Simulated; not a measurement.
Consider vertical energies of changing the electron count of CH₄BISSi, SMILES I[SiH]1BSC1 (the DFT code, driven from Python).

`ch4bissi.py`
```python
"""Vertical ionisation energy and electron affinity of CH4BISSi."""

import dft as az
from ase import Atoms


def single_point(molecule, charge=0, unpaired=0):
    calc = (
        molecule.calculation()
        .basis(gaussian="def2-SVPD")
        .functional("cam_b3lyp")
    )
    if charge:
        calc = calc.charge(charge)
    if unpaired:
        calc = calc.spin("collinear", total=unpaired)
    report = calc.run(threads=1).report
    if report["published_state_doubts"]:
        print("  doubts:", report["published_state_doubts"])
    return report["free_energy_ev"]


def main() -> None:
    atoms = Atoms(["I", "Si", "B", "S", "C", "H", "H", "H", "H"], positions=[
        [-2.3611, 0.7505, 1.52],
        [-0.1624, 0.64, 0.5186],
        [0.6798, -1.0379, 0.9785],
        [0.4745, -1.631, -0.8163],
        [-0.2092, 0.0056, -1.2026],
        [0.7003, 1.8405, 0.682],
        [1.6751, -1.1909, 1.6998],
        [-1.2058, 0.0, -1.5945],
        [0.4973, 0.5768, -1.8026],
    ])
    molecule = az.Crystal.molecule_from_ase(atoms)

    # delta-SCF style differences, no relaxation
    parent = single_point(molecule, 0, 0)
    cation = single_point(molecule, 1, 1)
    print(f"E(N)   = {parent:.5f} eV")
    print(f"E(N-1) = {cation:.5f} eV  (1 unpaired)")
    print(f"vertical ionisation energy {cation - parent:.3f} eV")
    anion = single_point(molecule, -1, 1)
    print(f"E(N+1) = {anion:.5f} eV  (1 unpaired)")
    print(f"vertical electron affinity {parent - anion:.3f} eV" + ("" if anion < parent else " (unbound in this basis)"))
    print(f"fundamental gap IP - EA = {cation + anion - 2 * parent:.3f} eV")


if __name__ == "__main__":
    main()
```

What does it cost to change the electron count at this fixed geometry?

At this unrelaxed geometry removing an electron costs 9.28 eV and adding one releases 0.88 eV.

The run itself:

Running `python ch4bissi.py` prints:
```text
E(N)   = -28584.80338 eV
E(N-1) = -28575.52332 eV  (1 unpaired)
vertical ionisation energy 9.280 eV
E(N+1) = -28585.68144 eV  (1 unpaired)
vertical electron affinity 0.878 eV
fundamental gap IP - EA = 8.402 eV
```

These settings explore the input space; basis and method may be short of convergence. The geometry is a force-field or estimated start, not a minimum of this method, and the basis set is short of its limit. All parts are taken at fixed geometry, without zero-point energy. At an unrelaxed start these energies can be a whole eV from those at the minimum, and a small affinity can change sign. def2 sets replace the cores of elements past krypton by effective core potentials. Hardware and time: 94 s on 1 thread of Arm Neoverse V2, on a shared host, peak memory 1.2 GiB.

(Lines on the test bed's own set-up are left out of the output.)
